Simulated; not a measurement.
# CaI2: the cost of one run

Computed with an electronic-structure code (DFT PBE+D3(BJ), scalar-relativistic, plane waves, PAW, unless a step's input says otherwise).

**1. The system as given**

It takes space group P-6m2 (No. 187, hexagonal). The conventional cell has a = 4.059 Å, b = 4.059 Å, c = 21.811 Å, α = 90.00°, β = 90.00°, γ = 120.00°. Around Ca (site symmetry -6m2) lie 6 I at 3.02 Å. I (site symmetry 3m) has 3 Ca at 3.02 Å as nearest neighbours.

As a file:

```xyz
3
Lattice="4.0589 0.0000 0.0000 -2.0295 3.5151 0.0000 0.0000 0.0000 21.8106" Properties=species:S:1:pos:R:3 pbc="T T T"
Ca    0.0000    0.0000   10.9053
I     0.0000    2.3434   12.8106
I     0.0000    2.3434    9.0000
```

Free-standing sheet.

**2. Relaxing the sheet and its cell in the plane**

File input.yaml:

```yaml
crystal:
  lattice:
    - [4.05891456, 0.0, 0.0]
    - [-2.02945728, 3.51512312, 0.0]
    - [0.0, 0.0, 21.8105975278]
  atoms:
    - { symbol: Ca, position: [0.0, 0.0, 0.5] }
    - { symbol: I, position: [0.33333333, 0.66666667, 0.5873565596] }
    - { symbol: I, position: [0.33333333, 0.66666667, 0.4126434404] }
basis:
  ecutwfc: 420.0
  fft_grid_basis: typed
kpoints:
  mp_grid: { grid: [9, 9, 1] }
hamiltonian:
  xc: pbe
  dispersion: d3bj
  pseudopotentials: { kind: paw }
scf:
  occupations: { method: gaussian, width: 0.05 }
output:
  forces: true
  eigenvalues: true
  stress: true
efield:
  axis: 3
  dipole_correction: true
  ramp_width: 0.04
relax:
  adjacent_minimum: "off"
  f_tol: 0.02
  max_steps: 60
  cell: { fix: [c, alpha, beta], stress_tol: 0.05 }
```

Command:

```bash
$ dft run input.yaml --threads 1 --pin off --max-ram 2211MiB --backend cpu --events-out ev --progress --plain --runs-dir out
```

What time and memory should one allow on 1 thread of Arm Neoverse V1, shared host?

About 53 s, with a peak of 0.48 GiB.
